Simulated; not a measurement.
# TiI3 (ReO3 type): one cell, many starting occupations (series 2), part 2 of 4

Aim: start the open shells of TiI3 (ReO3 type) from different occupation matrices at one fixed cell, and see in which states the SCF ends. Cell and atoms stay fixed. The start comes from a prototype table, not from a measured structure.

DFT PBE+U (U_eff = 4 eV on Ti d), plane waves, PAW. The steps go on from the part before.

## (3) Random orbitals: single harmonics, first filling

input.yaml reads:

```yaml
crystal:
  lattice:
    - [5.77801435, 0.0, 0.0]
    - [0.0, 5.77801435, 0.0]
    - [0.0, 0.0, 5.77801435]
  atoms:
    - { symbol: Ti, position: [0.0, 0.0, 0.0], spin: 1.0 }
    - { symbol: I, position: [0.5, 0.0, 0.0] }
    - { symbol: I, position: [0.0, 0.0, 0.5] }
    - { symbol: I, position: [0.0, 0.5, 0.0] }
basis:
  ecutwfc: 420
  ecutrho_ratio: 4
kpoints:
  mp_grid: { grid: [4, 4, 4] }
hamiltonian:
  xc: pbe
  hubbard:
    sites:
      - { site: 0, l: d, u_eff: 4.0, starting_ns: [{ spin: up, occupation_matrix: s0up }, { spin: down, occupation_matrix: s0down }] }
    occupation_matrices:
      s0up:
        matrix:
          - [0.02, 0.0, 0.0, 0.0, 0.0]
          - [0.0, 0.02, 0.0, 0.0, 0.0]
          - [0.0, 0.0, 0.97, 0.0, 0.0]
          - [0.0, 0.0, 0.0, 0.02, 0.0]
          - [0.0, 0.0, 0.0, 0.0, 0.02]
      s0down:
        matrix:
          - [0.02, 0.0, 0.0, 0.0, 0.0]
          - [0.0, 0.02, 0.0, 0.0, 0.0]
          - [0.0, 0.0, 0.02, 0.0, 0.0]
          - [0.0, 0.0, 0.0, 0.02, 0.0]
          - [0.0, 0.0, 0.0, 0.0, 0.02]
    ns_hold: until_converged
scf:
  occupations: { method: gaussian, width: 0.05 }
  lower_state_search: "off"
  max_iter: 150
output:
  forces: true
  stress: true
  eigenvalues: true
  populations: true
  hubbard: { sites: [{ site: 0, l: d }] }
magnetization:
  spin_polarized: true
```

The typed matrices put 0.97 on the chosen orbitals and 0.02 on the others, and are held until the SCF converges, then released.

On the command line:

```console
dft run input.yaml --threads 2 --pin off --max-ram 3072MiB --backend cpu --events-out ev --progress --plain --runs-dir out
```

The program printed:

```text
Warning: crystal.symmetry: narrowed to the stabiliser of the occupation matrices — unitary ops 48 → 16; lowered by the specified shell (site 0, l: d); largest admitted image defect 8.9e-16, smallest excluded 9.5e-1 — at a splitting's scale: the group the occupation matrices' own texture admits
Warning: RAYON_NUM_THREADS=2 ignored (pool sized by the plan → 2); use --threads N
Ti: projections on atomic orbitals take those of the free atom [Ne] 3s2 3p6 3d2 4s2, of charge +0.00 (hamiltonian.pseudopotentials.projection_atoms); the dataset's partial waves leave at most 4.1e-7 of an orbital's norm unspanned inside its sphere
I: projections on atomic orbitals take those of the free atom [Kr] 4d10 5s2 5p5, of charge +0.00 (hamiltonian.pseudopotentials.projection_atoms); the dataset's partial waves leave at most 9.4e-6 of an orbital's norm unspanned inside its sphere
Engine: dft, aarch64-unknown-linux-gnu
Pseudopotentials: kind: paw
Pseudopotential: Ti, paw, valence charge 12, recommended cutoff 420 eV (normal), Ti.paw
Pseudopotential: I, paw, valence charge 17, recommended cutoff 420 eV (normal), I.paw
Functional definition: PBE
  parameter kappa = 0.804
  parameter beta = 0.06672455060314922
  exchange = pbe_x(kappa = kappa, mu = beta*pi^2/3)
  correlation = pbe_c(beta = beta)
Crystal: 4 atoms, lattice volume = 192.902 Å³
Basis set: ecut = 420 eV, 3791 PW (Γ), exchange–correlation on 80×80×80 points (8 copies of the dense FFT grid, shifted against one another)
Bands: 39, of which v1, the nominal top of the filled ones, is band 32 counted from 1 (31 counted from 0)
Symmetry: 16 space group operations
k-points: 18 of 64
Non-local potential: Ti, projectors of the file, l = 0: 3, l = 1: 2, l = 2: 3, l = 3: 1
Non-local potential: I, projectors of the file, l = 0: 2, l = 1: 2, l = 2: 2, l = 3: 2
PAW form: soft (Blöchl's): semilocal exchange-correlation on the pseudo side does not see the compensation charge
PAW one-centre angular grid: Ti, 590 points (default); XC on 64 Gauss nodes
PAW one-centre angular grid: I, 590 points (default); XC on 64 Gauss nodes
Initial density: superposition of atomic densities (chi_scale 0.1, normalization cell, long waves kept (reshape's long-wave potential 0.01 eV rms))
Starting moments: Σ|m| = 1 μB on 1 of 4 sites
Initial wavefunctions: pseudopotential atomic-orbital guess
Functional: x = pbe(κ = 0.804, μ = 0.2195149727645171), c = pbe(β = 0.06672455060314922)
iter 1 solved again at ethr=1.26e-3 eV; its pass at ethr=3.10e-3 eV (dr2=7.96e-1 eV) is discarded
SCF iter   1: F=—  HF=-25037.301811 eV  |F-HF|=—  |Δ(HF+E_count)|=         —  Δρ=2.17e-2 (↑2.17e-2 ↓9.36e-3)  dr2=8.06e-1  dr2_m=2.02e-1  M=1.001 μB ∫|m|=1.254 μB  β_m=1.00  ethr=1.26e-3  ⟨swp⟩=1.1  Hψ=8647  notcnv=0
preconditioner: auto → Resta (q_TF=auto, 2.264 Å⁻¹)  ε∞=4.3  [insulator: Δε(μ)=0.175 eV  Ē_g=7.328 eV  σ=0.050 eV  W_gap=0.99  n_scr=32 (ndim 8)  ℏωp=13.4 eV  f_vac=0.269  D(μ)=0.16/eV (n_scr^D=0)  ε∞_Penn≈4.3]
spin=Collinear: Resta preconditioning applied to the charge; magnetization (m = ρ↑ − ρ↓) channel mixes plain (no charge-response kernel on spin).
SCF iter   2: F=—  HF=-25037.369319 eV  |F-HF|=—  |Δ(HF+E_count)|=   6.75e-2  Δρ=1.05e-2 (↑1.05e-2 ↓7.08e-3)  dr2=2.82e-1  dr2_m=1.04e-2  M=1.000 μB ∫|m|=1.221 μB  β_m=1.00  ethr=1.26e-3  ⟨swp⟩=2.8  Hψ=2310  notcnv=0
SCF iter   3: F=—  HF=-25037.363640 eV  |F-HF|=—  |Δ(HF+E_count)|=   5.68e-3  Δρ=5.72e-3 (↑5.72e-3 ↓4.51e-3)  dr2=1.00e-1  dr2_m=1.53e-3  M=1.000 μB ∫|m|=1.217 μB  β_m=1.00  ethr=4.48e-4  ⟨swp⟩=2.6  Hψ=2165  notcnv=0  defer=11
SCF iter   4: F=—  HF=-25037.377196 eV  |F-HF|=—  |Δ(HF+E_count)|=   1.36e-2  Δρ=1.19e-3 (↑1.19e-3 ↓1.10e-3)  dr2=7.78e-3  dr2_m=5.29e-5  M=1.000 μB ∫|m|=1.218 μB  β_m=1.00  ethr=1.59e-4  ⟨swp⟩=3.4  Hψ=2858  notcnv=0  defer=20
SCF iter   5: F=—  HF=-25037.390552 eV  |F-HF|=—  |Δ(HF+E_count)|=   1.34e-2  Δρ=4.21e-4 (↑4.21e-4 ↓3.53e-4)  dr2=1.37e-3  dr2_m=1.60e-5  M=1.000 μB ∫|m|=1.211 μB  β_m=0.30  ethr=1.23e-5  ⟨swp⟩=2.0  Hψ=2869  notcnv=0  defer=38
SCF iter   6: F=—  HF=-25037.397145 eV  |F-HF|=—  |Δ(HF+E_count)|=   6.59e-3  Δρ=2.27e-4 (↑2.20e-4 ↓2.27e-4)  dr2=2.98e-4  dr2_m=1.00e-5  M=1.000 μB ∫|m|=1.210 μB  β_m=0.30  ethr=2.18e-6  ⟨swp⟩=2.2  Hψ=2317  notcnv=0  defer=39
SCF iter   7: F=—  HF=-25037.400480 eV  |F-HF|=—  |Δ(HF+E_count)|=   3.33e-3  Δρ=1.53e-4 (↑1.53e-4 ↓1.29e-4)  dr2=1.38e-4  dr2_m=9.63e-6  M=1.000 μB ∫|m|=1.208 μB  β_m=0.30  ethr=4.73e-7  ⟨swp⟩=2.0  Hψ=2445  notcnv=0  defer=39
Mixer restart at iter 7: flushing history
spin-set hold released at iteration 7 (site moments contracting): the magnetisation degrees of freedom join the quasi-Newton model from the next iteration; the mixer history was flushed
SCF iter   8: F=—  HF=-25037.402094 eV  |F-HF|=—  |Δ(HF+E_count)|=   1.61e-3  Δρ=1.28e-4 (↑1.28e-4 ↓7.70e-5)  dr2=3.21e-5  dr2_m=1.08e-5  M=1.000 μB ∫|m|=1.206 μB  β_m=0.65  ethr=2.19e-7  ⟨swp⟩=2.0  Hψ=2202  notcnv=0  defer=39
[... 39 lines left out ...]
SCF iter  47: F=—  HF=-25037.767133 eV  |F-HF|=—  |Δ(HF+E_count)|=   8.77e-3  Δρ=2.68e-3 (↑2.68e-3 ↓1.25e-4)  dr2=2.39e-2  dr2_m=3.24e-3  M=1.007 μB ∫|m|=1.250 μB  β_m=0.54  ethr=4.30e-12  ⟨swp⟩=7.2  Hψ=6826  notcnv=0  defer=88  recentre
SCF iter  48: F=—  HF=-25037.783202 eV  |F-HF|=—  |Δ(HF+E_count)|=   1.61e-2  Δρ=3.53e-3 (↑3.53e-3 ↓3.83e-4)  dr2=4.47e-2  dr2_m=5.36e-3  M=1.114 μB ∫|m|=1.376 μB  β_m=0.05  ethr=4.30e-12  ⟨swp⟩=7.2  Hψ=6991  notcnv=0  defer=88
SCF iter  49: F=—  HF=-25037.778254 eV  |F-HF|=—  |Δ(HF+E_count)|=   4.95e-3  Δρ=2.28e-3 (↑2.28e-3 ↓4.06e-4)  dr2=1.60e-2  dr2_m=2.51e-3  M=1.056 μB ∫|m|=1.325 μB  ethr=4.30e-12  ⟨swp⟩=8.3  Hψ=9374  notcnv=0
Mixer restart at iter 49: flushing history
iteration 49: the SCF's residuals had fallen too slowly under its mixing. It goes on by minimising its free energy, and can end on another state than longer mixing would; under `scf.algorithm: density_mixing` no SCF does so, but by `scf.convergence.dm_fallback`
SCF iter  50: F=—  HF=-25037.825019 eV  |F-HF|=—  |Δ(HF+E_count)|=   4.68e-2  Δρ=5.09e-3 (↑5.09e-3 ↓9.84e-4)  dr2=8.01e-2  dr2_m=1.35e-2  M=1.195 μB ∫|m|=1.635 μB  ethr=4.30e-12  ⟨swp⟩=8.4  Hψ=14932  notcnv=0
SCF iter  51: F=—  HF=-25037.863454 eV  |F-HF|=—  |Δ(HF+E_count)|=   3.84e-2  Δρ=2.88e-4 (↑2.88e-4 ↓2.03e-4)  dr2=3.51e-4  dr2_m=4.62e-5  M=1.158 μB ∫|m|=1.822 μB  ethr=4.30e-12  ⟨swp⟩=8.4  Hψ=10639  notcnv=0
SCF iter  52: F=—  HF=-25037.863644 eV  |F-HF|=—  |Δ(HF+E_count)|=   1.90e-4  Δρ=1.83e-5 (↑1.60e-5 ↓1.83e-5)  dr2=1.80e-6  dr2_m=1.81e-7  M=1.170 μB ∫|m|=1.836 μB  ethr=4.30e-12  ⟨swp⟩=5.7  Hψ=7672  notcnv=0
SCF iter  53: F=—  HF=-25037.863644 eV  |F-HF|=—  |Δ(HF+E_count)|=   9.80e-8  Δρ=3.43e-6 (↑3.43e-6 ↓2.57e-6)  dr2=7.00e-8  dr2_m=3.33e-9  M=1.170 μB ∫|m|=1.836 μB  ethr=4.30e-12  ⟨swp⟩=3.7  Hψ=6296  notcnv=0
SCF iter  54: F=-25037.863644 eV  HF=-25037.863644 eV  |F-HF|=6.58e-10  |Δ(HF+E_count)|=   2.43e-8  Δρ=4.35e-7 (↑3.85e-7 ↓4.35e-7)  dr2=1.09e-9  dr2_m=1.14e-10  M=1.170 μB ∫|m|=1.836 μB  ethr=4.30e-12  ⟨swp⟩=2.0  Hψ=4643  notcnv=0
SCF iter  55: F=-25037.863644 eV  HF=-25037.863644 eV  |F-HF|=6.51e-10  |Δ(HF+E_count)|=  7.28e-12  Δρ=4.35e-7 (↑3.84e-7 ↓4.35e-7)  dr2=1.09e-9  dr2_m=1.14e-10  M=1.170 μB ∫|m|=1.836 μB  ethr=1.73e-12  ⟨swp⟩=1.9  Hψ=4619  notcnv=0
SCF 1 converged in 55 iterations: F = -25037.863644 eV  dr2 = 1.09e-9
SCF converged after 55 iterations
Magnetization: 1.1700 μB (32.0850 up, 30.9150 down)
Absolute magnetization: 1.8349 μB (∫|ρ↑−ρ↓|, with the PAW one-centre terms)
Spin contamination: 0.2025 ħ² per cell (⟨S²⟩ above its minimum at these occupations)
Per-site moments (μB) at R_I (Å): [(1.3276156216102213, 1.1917154596875), (-0.12844302512655037, 1.1917154596875), (-0.05551626401424376, 1.1917154596875), (-0.05551626401424414, 1.1917154596875)]
Free energy (F): -25037.863644 eV
Harris-Foulkes:  -25037.863644 eV  (|F-HF|=6.51e-10)
Internal energy: -25037.861691 eV  (E = F + TS)
E sigma→0 (E₀):  -25037.862668 eV
Entropy (-TS):   -0.001953 eV (-0.488 meV/atom)
Fermi energy:    2.812324 eV
--- Per-component energies (eV) ---
  E_band       = -1566.295761
  E_kinetic    = 832.532369
  E_local      = -9100.606977  (includes V_loc(G=0)·N_el)
  E_nonlocal   = -260.843948
  E_hartree    = 4444.672888
  E_xc         = -478.300152
  E_vxc        = -503.086587  (∫ρ·V_xc dr)
  E_hubbard    = 1.927466  (on-site DFT+U / exact-exchange correction)
  E_vhub       = -1.035591  (the Hubbard potential's part of the band-sum identity)
  E_paw        = -15497.912681  (= ΣΔE_a)
  E_vpaw       = -1422.599814  (= ΣTr[D̂ρ^β])
  E_aug_tail   = 0.000090  (compensation charges beyond the density's cutoff)
  E_ewald      = -4979.330747
  E_smearing   = -0.001953  (= −TS)
  E_closure    = 0.000000  (closes the sum)
  Σ components = -25037.863644   (vs F -25037.863644, Δ=0.00e0)
--- Specified on-site occupations, and those of the state reported ---
  electrons in the specified blocks: 1.1500 specified, 2.4453 found
  site 0 (l=d) ↑: largest change of an orbital's occupation 0.6015; electrons 1.0500 specified, 1.9679 found; spectral distance 0.6297
  site 0 (l=d) ↓: largest change of an orbital's occupation 0.1390; electrons 0.1000 specified, 0.4773 found; spectral distance 0.1994
--- Forces (eV/Å), atoms counted from 1 ---
  atom   1  Ti     0.00000000     0.00000000     0.00000000
  atom   2  I      0.00000000     0.00000000     0.00000000
  atom   3  I      0.00000000     0.00000000     0.00000000
  atom   4  I      0.00000000    -0.00000000     0.00000000
  max |Σ_I F_I| component: 2.09e-29 eV/Å
--- Stress (GPa, compression-positive) ---
        0.064248       0.000000       0.000000
        0.000000       0.137296       0.000000
        0.000000       0.000000       0.137296
  P = ⅓ Tr σ = 0.1129 GPa (1.129 kbar)
--- Band table (eV; the first three rows and the last of 36) ---
  k-point 0 ↑: bands = ["-55.6801", "-41.4181", "-41.3607", "-41.3607", "-41.2214", "-41.2214", "-41.1640", "-41.1632", "-41.1205", "-41.1205", "-41.1093", "-41.1072", "-41.0010", "-41.0010", "-41.0008", "-41.0003", "-32.0796", "-31.8187", "-31.8187", "-9.3178", "-8.6416", "-8.4329", "-0.3663", "-0.2479", "-0.2479", "0.1842", "2.0271", "2.0271", "2.0369", "2.1034", "2.3238", "2.3601", "2.3601", "4.2767", "4.2767", "4.5669", "5.1577", "7.6369", "9.5423"]
  k-point 1 ↑: bands = ["-55.6801", "-41.4181", "-41.3607", "-41.3607", "-41.2214", "-41.2214", "-41.1641", "-41.1634", "-41.1206", "-41.1205", "-41.1089", "-41.1075", "-41.0011", "-41.0010", "-41.0007", "-41.0004", "-32.0796", "-31.8186", "-31.8181", "-9.2335", "-8.6459", "-8.4977", "-0.4140", "-0.2668", "-0.2275", "0.0888", "1.5883", "1.8235", "1.9682", "2.1049", "2.2477", "2.2698", "2.3906", "4.2799", "4.5970", "4.7014", "6.3302", "8.1982", "9.6561"]
  k-point 2 ↑: bands = ["-55.6801", "-41.4181", "-41.3607", "-41.3607", "-41.2214", "-41.2214", "-41.1643", "-41.1636", "-41.1207", "-41.1205", "-41.1082", "-41.1080", "-41.0011", "-41.0010", "-41.0006", "-41.0006", "-32.0795", "-31.8186", "-31.8176", "-9.1235", "-8.6711", "-8.5687", "-0.5690", "-0.1944", "-0.1439", "-0.0117", "1.2545", "1.5103", "1.8857", "2.1640", "2.2415", "2.2687", "2.4310", "4.2832", "4.7226", "4.8541", "8.4069", "8.9401", "9.0943"]
  k-point 17 ↓: bands = ["-54.4165", "-41.4495", "-41.3888", "-41.3888", "-41.2355", "-41.2354", "-41.1787", "-41.1787", "-41.1376", "-41.1373", "-41.1158", "-41.1158", "-41.0077", "-41.0075", "-41.0064", "-41.0064", "-31.1029", "-30.4177", "-30.4177", "-8.9619", "-8.7016", "-8.7016", "-1.9738", "0.4136", "0.4136", "0.5580", "0.6210", "0.6580", "2.7836", "2.7836", "2.9583", "5.7239", "5.7239", "6.7971", "7.1943", "7.2742", "7.9932", "8.0014", "8.1275"]
Occupation matrices written to <dir>
--- Löwdin populations: 4 sites ---
  site symbol       q [e]    m [muB]
     0     Ti     10.9864     1.5153
     1      I     17.2473    -0.2027
     2      I     17.3057    -0.0807
     3      I     17.3057    -0.0807
  spilling = 0.002457 (of n_electrons = 63.000000)
--- Occupation matrices: 1 shell (run DFT+U table (all-electron-ortho-atomic); ε = 3.57e-3) ---
  Ti0 d_3D: site group Oh (m-3m)
  Ti0 d_3D up     Tr n = 1.9679  λ = 0.085 0.085 0.180 0.622 0.996  [2× xz 0.50 (T2g 1.00) T2g(1.00) | z2 0.75 (Eg 1.00) Eg(1.00) | x2-y2 0.75 (Eg 1.00) Eg(1.00) | yz 1.00 (T2g 1.00) T2g(1.00)]
  Ti0 d_3D dn     Tr n = 0.4773  λ = 0.048 0.062 0.062 0.147 0.159  [yz 1.00 (T2g 1.00) T2g(1.00) | 2× xz 0.50 (T2g 1.00) T2g(1.00) | x2-y2 0.75 (Eg 1.00) Eg(1.00) | z2 0.75 (Eg 1.00) Eg(1.00)]
  specified occupation → Ti0 d_3D up: matrix, ‖Δ‖_F = 0.6297, Tr Δ = -0.9179, displaced = 0.4590, d_λ = 0.6297; orbital distance = 0.0000
  specified occupation → Ti0 d_3D dn: matrix, ‖Δ‖_F = 0.1994, Tr Δ = -0.3773, displaced = 0.1887, d_λ = 0.1994; orbital distance = 0.0000
  Tr n, λ and their labels are of the run-group-symmetrised matrices; stabiliser: 16 of 96 elements of G0×{1,Θ} (closed), max defect 1.1e-15 at τ = 7.6e-4
```

Run time: 2.1 min. Hardware: 2 threads of Arm Neoverse V2, shared host; peak memory 0.89 GiB.

End state: no gap, pressure 0.1 GPa, moments in spheres Ti 1.33; I -0.13, -0.06 μB, largest force component 0.00 eV/Å, 16 symmetry operations imposed.

How the shells are filled (orbitals counted by the eigenvalues of the occupation matrices):

```csv
shell,channel,electrons,over 0.8,0.2 to 0.8,under 0.2
Ti 3d (atom 1),up,1.97,1,1,3
Ti 3d (atom 1),down,0.48,0,0,5
```

(Part 2 of 4 ends here.)
